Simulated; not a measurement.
# BeZnTeO: from a guess to a relaxed structure, part 3 of 4

The task: take a trial cell of BeZnTeO to zero force and stress.

DFT PBE, scalar-relativistic, plane waves, PAW. Earlier steps stand in the parts before.

## 4. Relaxation on the finer mesh

The end of the coarse run is made exact in the group found at a tolerance of 0.06 Å and reduced to its primitive cell.

Input file input.yaml:

```yaml
crystal:
  lattice:
    - [3.51645259, 0.0, 0.0]
    - [0.0, 3.51645259, 0.0]
    - [0.0, 0.0, 4.7876866465]
  atoms:
    - { symbol: Be, position: [0.0, 0.0, 0.0] }
    - { symbol: Zn, position: [0.0, 0.0, 0.5] }
    - { symbol: Te, position: [0.5, 0.5, 0.0] }
    - { symbol: O, position: [0.5, 0.5, 0.5] }
basis:
  ecutwfc: 420
kpoints:
  mp_grid: { grid: [14, 14, 10] }
hamiltonian:
  xc: pbe
scf:
  occupations: { method: gaussian, width: 0.1 }
output:
  forces: true
  stress: true
  eigenvalues: true
  write_density: true
  write_potential: true
  elf: true
  volumetric_format: npy
relax:
  adjacent_minimum: "off"
  f_tol: 0.01
  max_steps: 80
  cell: { stress_tol: 0.05 }
```

The run is started by

```bash
dft run input.yaml --threads 1 --pin off --max-ram 2560MiB --backend cpu --events-out ev --progress --plain --runs-dir out
```

The log of the run:

```text
Warning: RAYON_NUM_THREADS=1 ignored (pool sized by the plan → 1); use --threads N
[... 11 set-up lines as earlier in the session ...]
Crystal: 4 atoms, lattice volume = 59.202 Å³
Basis set: ecut = 420 eV, 1149 PW (Γ), exchange–correlation on 48×48×72 points (8 copies of the dense FFT grid, shifted against one another)
Bands: 22, of which v1, the nominal top of the filled ones, is band 18 counted from 1 (17 counted from 0)
[... 1 set-up line as earlier in the session ...]
Space group: P4/mmm (ITA 123), of the structure as read, at distance tolerance 3.9e-5 Å
k-points: 216 of 1960
[... 12 set-up lines as earlier in the session ...]
SCF iter   1: F=—  HF=-10956.433549 eV  |F-HF|=—  |Δ(HF+E_count)|=         —  Δρ=3.73e-3  dr2=7.78e-3  ethr=1.77e-3  ⟨swp⟩=5.9  Hψ=23748  notcnv=0
preconditioner: auto → Kerker (q_TF=auto, 2.511 Å⁻¹)  [metal: Δε(μ)=0.009 eV  Ē_g=9.737 eV  σ=0.100 eV  W_gap=0.05  n_scr=14 (ndim 8)  ℏωp=24.6 eV  f_vac=0.000  D(μ)=1.64/eV (n_scr^D=14)]
SCF iter   2: F=—  HF=-10956.431598 eV  |F-HF|=—  |Δ(HF+E_count)|=   1.95e-3  Δρ=2.37e-3  dr2=3.89e-3  ethr=2.16e-5  ⟨swp⟩=1.7  Hψ=7187  notcnv=0
SCF iter   3: F=—  HF=-10956.430633 eV  |F-HF|=—  |Δ(HF+E_count)|=   9.64e-4  Δρ=6.93e-4  dr2=2.28e-4  ethr=1.08e-5  ⟨swp⟩=2.0  Hψ=8641  notcnv=0
SCF iter   4: F=—  HF=-10956.430484 eV  |F-HF|=—  |Δ(HF+E_count)|=   1.49e-4  Δρ=2.74e-4  dr2=5.59e-5  ethr=6.32e-7  ⟨swp⟩=2.0  Hψ=8256  notcnv=0
SCF iter   5: F=—  HF=-10956.430451 eV  |F-HF|=—  |Δ(HF+E_count)|=   3.26e-5  Δρ=2.16e-4  dr2=1.62e-5  ethr=1.55e-7  ⟨swp⟩=2.0  Hψ=8614  notcnv=0
SCF iter   6: F=—  HF=-10956.430444 eV  |F-HF|=—  |Δ(HF+E_count)|=   7.35e-6  Δρ=5.27e-5  dr2=2.34e-6  ethr=4.50e-8  ⟨swp⟩=2.0  Hψ=6472  notcnv=0
SCF iter   7: F=-10956.430444 eV  HF=-10956.430444 eV  |F-HF|=1.94e-8  |Δ(HF+E_count)|=   2.18e-8  Δρ=9.75e-6  dr2=7.50e-8  ethr=2.78e-10  ⟨swp⟩=7.5  Hψ=35076  notcnv=0
SCF 1 converged in 7 iterations: F = -10956.430444 eV  dr2 = 7.50e-8
relax step   1: F+E_penalty+E_count = -10956.43044386 eV  Δ(F+E_penalty+E_count) = +0.000e0 eV  max|allowed force component| = 1.925e-29 eV/Å  Δτ_max = 0.0000 Å  P = +0.210 GPa  Ω = 59.202 Å³  (7 SCF iters, dr2 threshold 1.00e-7 eV, accepted)
Crystal: 4 atoms, lattice volume = 59.509 Å³
Basis set: ecut = 420 eV, 1171 PW (Γ), exchange–correlation on 48×48×72 points (8 copies of the dense FFT grid, shifted against one another)
[... 2 set-up lines as earlier in the session ...]
iter 1 solved again at ethr=7.84e-6 eV; its pass at ethr=3.10e-3 eV (dr2=2.82e-3 eV) is discarded
SCF iter   1: F=—  HF=-10956.436418 eV  |F-HF|=—  |Δ(HF+E_count)|=         —  Δρ=1.86e-3  dr2=2.96e-3  ethr=7.84e-6  ⟨swp⟩=1.4  Hψ=26088  notcnv=0
preconditioner: auto → Kerker (q_TF=auto, 2.509 Å⁻¹)  [metal: Δε(μ)=0.004 eV  Ē_g=9.741 eV  σ=0.100 eV  W_gap=0.02  n_scr=14 (ndim 8)  ℏωp=24.5 eV  f_vac=0.000  D(μ)=1.59/eV (n_scr^D=6)]
SCF iter   2: F=—  HF=-10956.436065 eV  |F-HF|=—  |Δ(HF+E_count)|=   3.53e-4  Δρ=9.61e-4  dr2=1.14e-3  ethr=7.84e-6  ⟨swp⟩=1.0  Hψ=4752  notcnv=0
SCF iter   3: F=—  HF=-10956.435821 eV  |F-HF|=—  |Δ(HF+E_count)|=   2.44e-4  Δρ=2.06e-4  dr2=8.68e-5  ethr=3.18e-6  ⟨swp⟩=1.7  Hψ=4953  notcnv=0
SCF iter   4: F=—  HF=-10956.435805 eV  |F-HF|=—  |Δ(HF+E_count)|=   1.59e-5  Δρ=2.37e-4  dr2=2.49e-5  ethr=2.41e-7  ⟨swp⟩=2.0  Hψ=7073  notcnv=0
SCF iter   5: F=—  HF=-10956.435792 eV  |F-HF|=—  |Δ(HF+E_count)|=   1.35e-5  Δρ=5.96e-5  dr2=2.23e-6  ethr=6.93e-8  ⟨swp⟩=2.0  Hψ=6960  notcnv=0
SCF iter   6: F=-10956.435792 eV  HF=-10956.435792 eV  |F-HF|=6.40e-8  |Δ(HF+E_count)|=   4.81e-8  Δρ=1.89e-5  dr2=2.02e-7  ethr=1.11e-9  ⟨swp⟩=11.0  Hψ=38237  notcnv=0
SCF 2 converged in 6 iterations: F = -10956.435792 eV  dr2 = 2.02e-7
  Residual-converged pass: ⟨swp⟩=1.0  Hψ=5619  notcnv=0  max |occ|·‖R‖ = 7.1e-9 eV (tolerance 1.0e-8 eV)  dr2=2.02e-7  dr2_onsite=2.83e-8  max |Δocc| = 6.7e-10
relax step   2: F+E_penalty+E_count = -10956.43579154 eV  Δ(F+E_penalty+E_count) = -5.348e-3 eV  max|allowed force component| = 8.776e-30 eV/Å  Δτ_max = 0.0000 Å  P = -0.156 GPa  Ω = 59.509 Å³  energy of the carried Pulay correction = -5.288e-4 eV  (6 SCF iters, dr2 threshold 4.00e-7 eV, accepted)
Crystal: 4 atoms, lattice volume = 58.244 Å³
Basis set: ecut = 420 eV, 1155 PW (Γ), exchange–correlation on 48×48×72 points (8 copies of the dense FFT grid, shifted against one another)
iter 1 solved again at ethr=1.28e-4 eV; its pass at ethr=3.10e-3 eV (dr2=4.62e-2 eV) is discarded
SCF iter   1: F=—  HF=-10956.437635 eV  |F-HF|=—  |Δ(HF+E_count)|=         —  Δρ=7.80e-3  dr2=4.66e-2  ethr=1.28e-4  ⟨swp⟩=1.8  Hψ=29749  notcnv=0
preconditioner: auto → Kerker (q_TF=auto, 2.518 Å⁻¹)  [metal: Δε(μ)=0.005 eV  Ē_g=9.928 eV  σ=0.100 eV  W_gap=0.03  n_scr=18 (ndim 8)  ℏωp=24.8 eV  f_vac=0.000  D(μ)=1.65/eV (n_scr^D=14)]
SCF iter   2: F=—  HF=-10956.430135 eV  |F-HF|=—  |Δ(HF+E_count)|=   7.50e-3  Δρ=4.49e-3  dr2=1.81e-2  ethr=1.28e-4  ⟨swp⟩=1.0  Hψ=4758  notcnv=0
SCF iter   3: F=—  HF=-10956.425562 eV  |F-HF|=—  |Δ(HF+E_count)|=   4.57e-3  Δρ=6.65e-4  dr2=3.22e-4  ethr=5.03e-5  ⟨swp⟩=2.0  Hψ=5900  notcnv=0
SCF iter   4: F=—  HF=-10956.425643 eV  |F-HF|=—  |Δ(HF+E_count)|=   8.05e-5  Δρ=6.80e-4  dr2=2.13e-4  ethr=8.96e-7  ⟨swp⟩=2.6  Hψ=9403  notcnv=0
SCF iter   5: F=—  HF=-10956.425523 eV  |F-HF|=—  |Δ(HF+E_count)|=   1.19e-4  Δρ=1.24e-4  dr2=1.21e-5  ethr=5.91e-7  ⟨swp⟩=2.1  Hψ=7078  notcnv=0
SCF iter   6: F=—  HF=-10956.425523 eV  |F-HF|=—  |Δ(HF+E_count)|=   2.85e-8  Δρ=5.37e-5  dr2=1.15e-6  ethr=3.37e-8  ⟨swp⟩=2.1  Hψ=7249  notcnv=0
SCF iter   7: F=-10956.425523 eV  HF=-10956.425523 eV  |F-HF|=6.97e-8  |Δ(HF+E_count)|=   1.75e-7  Δρ=1.01e-5  dr2=1.03e-7  ethr=1.11e-9  ⟨swp⟩=11.8  Hψ=43805  notcnv=0
SCF 3 converged in 7 iterations: F = -10956.425523 eV  dr2 = 1.03e-7
  Residual-converged pass: ⟨swp⟩=1.0  Hψ=5617  notcnv=0  max |occ|·‖R‖ = 7.1e-9 eV (tolerance 1.0e-8 eV)  dr2=1.03e-7  dr2_onsite=3.25e-8  max |Δocc| = 2.2e-10
relax step   3: F+E_penalty+E_count = -10956.42552321 eV  Δ(F+E_penalty+E_count) = +1.027e-2 eV  max|allowed force component| = 2.416e-30 eV/Å  Δτ_max = 0.0000 Å  P = +2.661 GPa  Ω = 58.244 Å³  energy of the carried Pulay correction = +1.305e-3 eV  (7 SCF iters, dr2 threshold 4.00e-7 eV, rejected (line search))
Crystal: 4 atoms, lattice volume = 59.667 Å³
iter 1 solved again at ethr=5.08e-5 eV; its pass at ethr=3.10e-3 eV (dr2=1.83e-2 eV) is discarded
SCF iter   1: F=—  HF=-10956.447500 eV  |F-HF|=—  |Δ(HF+E_count)|=         —  Δρ=4.25e-3  dr2=1.84e-2  ethr=5.08e-5  ⟨swp⟩=1.7  Hψ=27358  notcnv=0
preconditioner: auto → Kerker (q_TF=auto, 2.508 Å⁻¹)  [metal: Δε(μ)=0.008 eV  Ē_g=9.734 eV  σ=0.100 eV  W_gap=0.04  n_scr=18 (ndim 8)  ℏωp=24.5 eV  f_vac=0.000  D(μ)=1.64/eV (n_scr^D=14)]
SCF iter   2: F=—  HF=-10956.444165 eV  |F-HF|=—  |Δ(HF+E_count)|=   3.33e-3  Δρ=2.54e-3  dr2=7.44e-3  ethr=5.08e-5  ⟨swp⟩=1.0  Hψ=4752  notcnv=0
SCF iter   3: F=—  HF=-10956.442599 eV  |F-HF|=—  |Δ(HF+E_count)|=   1.57e-3  Δρ=1.47e-3  dr2=6.51e-4  ethr=2.07e-5  ⟨swp⟩=2.0  Hψ=7153  notcnv=0
SCF iter   4: F=—  HF=-10956.442046 eV  |F-HF|=—  |Δ(HF+E_count)|=   5.53e-4  Δρ=3.40e-4  dr2=7.64e-5  ethr=1.81e-6  ⟨swp⟩=2.1  Hψ=7068  notcnv=0
SCF iter   5: F=—  HF=-10956.442087 eV  |F-HF|=—  |Δ(HF+E_count)|=   4.12e-5  Δρ=1.82e-4  dr2=2.06e-5  ethr=2.12e-7  ⟨swp⟩=2.3  Hψ=7450  notcnv=0
SCF iter   6: F=—  HF=-10956.442080 eV  |F-HF|=—  |Δ(HF+E_count)|=   6.76e-6  Δρ=3.76e-5  dr2=1.49e-6  ethr=5.74e-8  ⟨swp⟩=2.0  Hψ=6866  notcnv=0
SCF iter   7: F=—  HF=-10956.442081 eV  |F-HF|=—  |Δ(HF+E_count)|=   1.30e-6  Δρ=1.37e-5  dr2=1.31e-7  ethr=4.14e-9  ⟨swp⟩=2.1  Hψ=7251  notcnv=0
SCF iter   8: F=—  HF=-10956.442081 eV  |F-HF|=—  |Δ(HF+E_count)|=   1.21e-7  Δρ=3.48e-6  dr2=1.14e-8  ethr=3.65e-10  ⟨swp⟩=2.6  Hψ=9511  notcnv=0
SCF iter   9: F=—  HF=-10956.442081 eV  |F-HF|=—  |Δ(HF+E_count)|=   2.12e-9  Δρ=1.53e-6  dr2=2.19e-9  ethr=3.18e-11  ⟨swp⟩=2.8  Hψ=9053  notcnv=0
SCF iter  10: F=—  HF=-10956.442081 eV  |F-HF|=—  |Δ(HF+E_count)|=   1.43e-9  Δρ=4.81e-7  dr2=2.06e-10  ethr=6.09e-12  ⟨swp⟩=2.1  Hψ=7294  notcnv=0
SCF iter  11: F=-10956.442081 eV  HF=-10956.442081 eV  |F-HF|=7.28e-12  |Δ(HF+E_count)|=  1.06e-10  Δρ=6.66e-8  dr2=5.35e-12  ethr=1.00e-12  ⟨swp⟩=6.8  Hψ=25061  notcnv=0
SCF 4 converged in 11 iterations: F = -10956.442081 eV  dr2 = 5.35e-12
relax step   4: F+E_penalty+E_count = -10956.44208109 eV  Δ(F+E_penalty+E_count) = -6.290e-3 eV  max|allowed force component| = 7.396e-32 eV/Å  Δτ_max = 0.0000 Å  P = -0.008 GPa  Ω = 59.667 Å³  energy of the carried Pulay correction = -8.853e-4 eV  (11 SCF iters, accepted)
Basis set: ecut = 420 eV, 1171 PW (Γ), exchange–correlation on 48×48×64 points (8 copies of the dense FFT grid, shifted against one another)
[... 1 set-up line as earlier in the session ...]
iter 1 solved again at ethr=8.63e-7 eV; its pass at ethr=3.10e-3 eV (dr2=3.11e-4 eV) is discarded
SCF iter   1: F=—  HF=-10956.443121 eV  |F-HF|=—  |Δ(HF+E_count)|=         —  Δρ=3.68e-4  dr2=3.30e-6  ethr=8.63e-7  ⟨swp⟩=2.7  Hψ=34948  notcnv=0
preconditioner: auto → Kerker (q_TF=auto, 2.508 Å⁻¹)  [metal: Δε(μ)=0.005 eV  Ē_g=9.739 eV  σ=0.100 eV  W_gap=0.03  n_scr=18 (ndim 8)  ℏωp=24.5 eV  f_vac=0.000  D(μ)=1.67/eV (n_scr^D=14)]
SCF iter   2: F=—  HF=-10956.443550 eV  |F-HF|=—  |Δ(HF+E_count)|=   4.28e-4  Δρ=1.86e-4  dr2=7.69e-7  ethr=9.18e-9  ⟨swp⟩=2.1  Hψ=6411  notcnv=0
SCF iter   3: F=—  HF=-10956.443679 eV  |F-HF|=—  |Δ(HF+E_count)|=   1.29e-4  Δρ=1.67e-5  dr2=1.98e-8  ethr=2.13e-9  ⟨swp⟩=2.0  Hψ=7510  notcnv=0
SCF iter   4: F=—  HF=-10956.443680 eV  |F-HF|=—  |Δ(HF+E_count)|=   7.40e-7  Δρ=5.53e-6  dr2=9.43e-9  ethr=5.50e-11  ⟨swp⟩=2.0  Hψ=7565  notcnv=0
SCF iter   5: F=—  HF=-10956.443680 eV  |F-HF|=—  |Δ(HF+E_count)|=   5.56e-9  Δρ=1.78e-6  dr2=1.14e-9  ethr=2.62e-11  ⟨swp⟩=2.0  Hψ=6248  notcnv=0
SCF iter   6: F=-10956.443680 eV  HF=-10956.443680 eV  |F-HF|=7.28e-12  |Δ(HF+E_count)|=  4.73e-10  Δρ=2.82e-7  dr2=3.19e-11  ethr=1.00e-12  ⟨swp⟩=5.4  Hψ=27985  notcnv=0
SCF 5 converged in 6 iterations: F = -10956.443680 eV  dr2 = 3.19e-11
relax step   5: F+E_penalty+E_count = -10956.44367994 eV  Δ(F+E_penalty+E_count) = -1.599e-3 eV  max|allowed force component| = 2.317e-30 eV/Å  Δτ_max = 0.0000 Å  P = +0.040 GPa  Ω = 59.667 Å³  stress off target by 8.02e-2 GPa  SCF on the basis re-selected at this cell (its energy is not comparable with the rows above)  (6 SCF iters)
basis re-selected at this cell: Δ(F+E_penalty+E_count) = -1.599e-3 eV, ΔP = +0.048 GPa vs the last step (what re-selecting the basis moved, of the pressure what is left beyond the Pulay correction that the steps carried, after the strain that the cell walked since its last selection, with what the two solves' SCF thresholds leave and, on support functions, any second-order correction that the steps lacked; it is no measure of the basis error at this ecutwfc). The dense FFT grid was sized anew with the basis: this SCF ran on 24×24×32 points, the steps before it on 24×24×36, so part of this shift can come from that change (see relax.cell in the input reference). This SCF's stress stands 8.02e-2 GPa from its target on what of the cell is left free (relax.cell.stress_tol is 5.00e-2 GPa) and its largest allowed force component is 2.32e-30 eV/Å (relax.f_tol is 1.00e-2 eV/Å): not within both, so this SCF does not close the relaxation
Crystal: 4 atoms, lattice volume = 59.720 Å³
iter 1 solved again at ethr=2.67e-7 eV; its pass at ethr=3.10e-3 eV (dr2=9.62e-5 eV) is discarded
SCF iter   1: F=—  HF=-10956.443585 eV  |F-HF|=—  |Δ(HF+E_count)|=         —  Δρ=3.30e-4  dr2=9.09e-5  ethr=2.67e-7  ⟨swp⟩=2.0  Hψ=25353  notcnv=0
preconditioner: auto → Kerker (q_TF=auto, 2.508 Å⁻¹)  [metal: Δε(μ)=0.003 eV  Ē_g=9.738 eV  σ=0.100 eV  W_gap=0.02  n_scr=18 (ndim 8)  ℏωp=24.5 eV  f_vac=0.000  D(μ)=1.67/eV (n_scr^D=14)]
SCF iter   2: F=—  HF=-10956.443628 eV  |F-HF|=—  |Δ(HF+E_count)|=   4.29e-5  Δρ=1.63e-4  dr2=3.18e-5  ethr=2.52e-7  ⟨swp⟩=1.0  Hψ=4752  notcnv=0
SCF iter   3: F=—  HF=-10956.443621 eV  |F-HF|=—  |Δ(HF+E_count)|=   7.00e-6  Δρ=3.90e-5  dr2=2.69e-6  ethr=8.82e-8  ⟨swp⟩=1.6  Hψ=4939  notcnv=0
SCF iter   4: F=—  HF=-10956.443619 eV  |F-HF|=—  |Δ(HF+E_count)|=   1.41e-6  Δρ=4.70e-5  dr2=9.68e-7  ethr=7.46e-9  ⟨swp⟩=2.0  Hψ=7066  notcnv=0
SCF iter   5: F=—  HF=-10956.443619 eV  |F-HF|=—  |Δ(HF+E_count)|=   5.26e-7  Δρ=1.10e-5  dr2=7.48e-8  ethr=2.69e-9  ⟨swp⟩=2.0  Hψ=6887  notcnv=0
SCF iter   6: F=-10956.443619 eV  HF=-10956.443619 eV  |F-HF|=5.64e-9  |Δ(HF+E_count)|=  3.27e-11  Δρ=4.10e-6  dr2=7.87e-9  ethr=4.47e-11  ⟨swp⟩=8.4  Hψ=31061  notcnv=0
SCF 6 converged in 6 iterations: F = -10956.443619 eV  dr2 = 7.87e-9
relax step   6: F+E_penalty+E_count = -10956.44361897 eV  Δ(F+E_penalty+E_count) = +6.097e-5 eV  max|allowed force component| = 2.367e-30 eV/Å  Δτ_max = 0.0000 Å  P = +0.001 GPa  Ω = 59.720 Å³  energy of the carried Pulay correction = -9.914e-5 eV  (6 SCF iters, dr2 threshold 1.61e-8 eV, accepted)
iter 1 solved again at ethr=7.78e-7 eV; its pass at ethr=3.10e-3 eV (dr2=2.80e-4 eV) is discarded
SCF iter   1: F=—  HF=-10956.443656 eV  |F-HF|=—  |Δ(HF+E_count)|=         —  Δρ=1.06e-5  dr2=2.77e-8  ethr=7.78e-7  ⟨swp⟩=2.8  Hψ=35025  notcnv=0
eigensolver tolerance schedule: the retry pair's looser diagonalisation over-reported the residual by 10100.82 of it (diagonalisation noise at an unbounded share of the residual, at the tolerance the schedule requests for it); recorded, not acted on — ethr = c·dr2/N_el stays at c = 1.0e-1
preconditioner: auto → Kerker (q_TF=auto, 2.508 Å⁻¹)  [metal: Δε(μ)=0.008 eV  Ē_g=9.736 eV  σ=0.100 eV  W_gap=0.05  n_scr=18 (ndim 8)  ℏωp=24.5 eV  f_vac=0.000  D(μ)=1.68/eV (n_scr^D=14)]
SCF iter   2: F=—  HF=-10956.443709 eV  |F-HF|=—  |Δ(HF+E_count)|=   5.31e-5  Δρ=5.01e-6  dr2=3.81e-9  ethr=7.70e-11  ⟨swp⟩=3.2  Hψ=10772  notcnv=0
SCF iter   3: F=—  HF=-10956.443709 eV  |F-HF|=—  |Δ(HF+E_count)|=   1.92e-8  Δρ=2.85e-6  dr2=1.47e-9  ethr=1.06e-11  ⟨swp⟩=2.0  Hψ=6151  notcnv=0
SCF iter   4: F=—  HF=-10956.443709 eV  |F-HF|=—  |Δ(HF+E_count)|=   8.76e-9  Δρ=1.03e-6  dr2=3.72e-10  ethr=4.09e-12  ⟨swp⟩=2.0  Hψ=7068  notcnv=0
SCF iter   5: F=—  HF=-10956.443709 eV  |F-HF|=—  |Δ(HF+E_count)|=  2.40e-10  Δρ=2.84e-7  dr2=4.95e-11  ethr=1.03e-12  ⟨swp⟩=2.0  Hψ=7011  notcnv=0
SCF iter   6: F=-10956.443709 eV  HF=-10956.443709 eV  |F-HF|=1.82e-12  |Δ(HF+E_count)|=  8.37e-11  Δρ=6.00e-8  dr2=4.44e-12  ethr=1.00e-12  ⟨swp⟩=6.5  Hψ=22531  notcnv=0
SCF 7 converged in 6 iterations: F = -10956.443709 eV  dr2 = 4.44e-12
relax step   7: F+E_penalty+E_count = -10956.44370886 eV  Δ(F+E_penalty+E_count) = -8.989e-5 eV  max|allowed force component| = 2.342e-30 eV/Å  Δτ_max = 0.0000 Å  P = +0.002 GPa  Ω = 59.720 Å³  stress off target by 1.33e-2 GPa  SCF on the basis re-selected at this cell (its energy is not comparable with the rows above)  (6 SCF iters)
basis re-selected at this cell: Δ(F+E_penalty+E_count) = -8.989e-5 eV, ΔP = +0.001 GPa vs the last step (what re-selecting the basis moved, of the pressure what is left beyond the Pulay correction that the steps carried, after the strain that the cell walked since its last selection, with what the two solves' SCF thresholds leave and, on support functions, any second-order correction that the steps lacked; it is no measure of the basis error at this ecutwfc). This SCF's stress stands 1.33e-2 GPa from its target on what of the cell is left free (relax.cell.stress_tol is 5.00e-2 GPa) and its largest allowed force component is 2.34e-30 eV/Å (relax.f_tol is 1.00e-2 eV/Å): within both
SCF converged after 6 iterations
Free energy (F): -10956.443709 eV
Harris-Foulkes:  -10956.443709 eV  (|F-HF|=1.82e-12)
Internal energy: -10956.435305 eV  (E = F + TS)
E sigma→0 (E₀):  -10956.439507 eV
Entropy (-TS):   -0.008404 eV (-2.101 meV/atom)
Fermi energy:    9.800722 eV
--- Per-component energies (eV) ---
  E_band       = -185.235560
  E_kinetic    = 503.373679
  E_local      = -3029.403037  (includes V_loc(G=0)·N_el)
  E_nonlocal   = 356.960183
  E_hartree    = 1533.377931
  E_xc         = -353.396003
  E_vxc        = -268.910491  (∫ρ·V_xc dr)
  E_paw        = -6707.542308  (= ΣΔE_a)
  E_vpaw       = -814.013587  (= ΣTr[D̂ρ^β])
  E_aug_tail   = 0.001803  (compensation charges beyond the density's cutoff)
  E_ewald      = -3259.807554
  E_smearing   = -0.008404  (= −TS)
  E_closure    = 0.000000  (closes the sum)
  Σ components = -10956.443709   (vs F -10956.443709, Δ=0.00e0)
--- Forces (eV/Å), atoms counted from 1 ---
  atom   1  Be    -0.00000000    -0.00000000     0.00000000
  atom   2  Zn     0.00000000    -0.00000000     0.00000000
  atom   3  Te    -0.00000000    -0.00000000     0.00000000
  atom   4  O      0.00000000     0.00000000     0.00000000
  max |Σ_I F_I| component: 3.45e-30 eV/Å
--- Stress (GPa, compression-positive) ---
        0.009755       0.000000       0.000000
        0.000000       0.009755       0.000000
        0.000000       0.000000      -0.013304
  P = ⅓ Tr σ = 0.0021 GPa (0.021 kbar)
--- Band table (eV; the first three rows and the last of 216) ---
  k-point 0: bands = ["-27.9249", "-27.8647", "-27.8647", "-27.7103", "-27.6992", "-8.1179", "-2.3895", "3.1259", "3.3654", "3.4597", "3.4777", "3.4777", "3.6287", "6.3547", "6.3547", "7.5837", "9.0458", "9.0458", "9.8421", "14.0213", "14.3315", "15.8988"]
  k-point 1: bands = ["-27.9248", "-27.8647", "-27.8647", "-27.7103", "-27.6992", "-8.0989", "-2.5108", "3.1290", "3.4601", "3.4718", "3.4718", "3.5677", "3.6287", "6.4075", "6.4075", "7.6157", "8.9772", "8.9772", "9.7274", "14.0504", "14.5682", "15.6469"]
  k-point 2: bands = ["-27.9243", "-27.8647", "-27.8647", "-27.7103", "-27.6992", "-8.0471", "-2.8049", "3.1327", "3.4566", "3.4566", "3.4612", "3.6288", "4.0952", "6.5592", "6.5592", "7.6639", "8.7834", "8.7834", "9.5385", "14.1311", "14.6087", "15.5390"]
  k-point 215: bands = ["-27.9138", "-27.8686", "-27.8686", "-27.7092", "-27.6845", "-7.6520", "-1.3283", "3.0329", "3.0329", "3.2369", "3.6919", "3.6931", "4.8279", "4.8279", "5.8926", "5.8926", "7.5604", "7.9030", "8.0577", "10.5923", "14.9521", "14.9521"]
--- Relaxed structure (5 steps of the walk, 4 accepted, 2 SCFs on fresh bases) ---
  F+E_penalty+E_count = -10956.44370886 eV   max|allowed force component| = 2.342e-30 eV/Å   (the final SCF, on the basis selected at the relaxed cell)
  cell:  # Å, volume = 59.7197 Å³
    - [3.5755922571817993, 1.5204596107499978e-34, 0.0]
    - [1.5204596107499978e-34, 3.5755922571817993, 0.0]
    - [0.0, 0.0, 4.671128907205673]
  atoms:
    - { symbol: Be, position: [6.953110235762792e-37, 1.6045639005606444e-37, 0.0] }
    - { symbol: Zn, position: [1.123194730392451e-36, -2.674273167601074e-37, 0.5] }
    - { symbol: Te, position: [0.5, 0.5, 0.0] }
    - { symbol: O, position: [0.5, 0.5, 0.5] }
```

It took 3.2 min on 1 thread of Intel Xeon at 2.70GHz, shared host; peak memory 0.57 GiB.

The steps of the relaxation:

```csv
step,energy from step 1 (eV/cell),largest force component (eV/Å),pressure (GPa),volume (Å³)
1,0.0000,0.0000,0.21,59.20
2,-0.0053,0.0000,-0.16,59.51
3,0.0049,0.0000,2.66,58.24
4,-0.0116,0.0000,-0.01,59.67
5,-0.0132,0.0000,0.04,59.67
6,-0.0132,0.0000,0.00,59.72
7,-0.0133,0.0000,0.00,59.72
```

Step 1 is the start. Steps 5, 7 each repeat the geometry before them on a plane-wave basis chosen anew, so the energy can jump there without any move. Step 3 was tried and not accepted.

|  | before | after | change |
| --- | --- | --- | --- |
| a (Å) | 3.516 | 3.576 | +1.7 % |
| b (Å) | 3.516 | 3.576 | +1.7 % |
| c (Å) | 4.788 | 4.671 | -2.4 % |
| volume (Å³/atom) | 14.80 | 14.93 | +0.9 % |
| shortest distance (Å) | 2.394 | 2.336 | -2.4 % |
| space group (0.01 Å) | P4/mmm | P4/mmm | same |

Forces and stress were held to the start's 16 operations: a distortion of lower symmetry was not tested.

Density in a lattice plane of the grid's cell (edges 3.58 and 4.67 Å, at 0.000 of the third edge), which holds Be and Zn.

Ten even steps from '0' (0.04 e/Å³) to '9' (45.94 e/Å³):
```
000000000000000000
000000000000000000
000000000000000000
000000000000000000
000000000000000000
000000000000000000
000000000000000000
110000000000000001
531000000000000013
961000000000000016
531000000000000013
110000000000000001
000000000000000000
000000000000000000
000000000000000000
000000000000000000
000000000000000000
000000000000000000
000000000000000000
000000000000000000
```
Columns run along the first of these edges and rows up along the second, over one cell in 18 and 20 even steps from the bottom left corner. Atoms in the plane (fractional): Be at (0.00, 0.00), Zn at (0.00, 0.50).

ELF in the same plane.

Ten even steps from '0' (0.00) to '9' (0.70):
```
000355432223455300
234555322122355543
888764321112346788
999864211011246899
666653210001235666
333333210001233333
222222110001122222
001222110001122210
000122110001122100
000122110001122100
000122110001122100
001222110001122210
222222110001122222
333333210001233333
666653210001235666
999864211011246899
888764321112346788
234555322122355543
000355432223455300
000245432223454200
```
Columns run along the first of these edges and rows up along the second, over one cell in 18 and 20 even steps from the bottom left corner. Atoms in the plane (fractional): Be at (0.00, 0.00), Zn at (0.00, 0.50).

Both are smooth fields of the valence electrons: close to the nuclei they are not physical.

The highest ELF values outside the cores: 0.84 in the shell around O, 0.6 Å from O; 0.77 on the Be–Te line, 1.1 Å from Be; 0.70 on the Be–Zn line, 0.8 Å from Be.

(Part 3 of 4 ends here.)
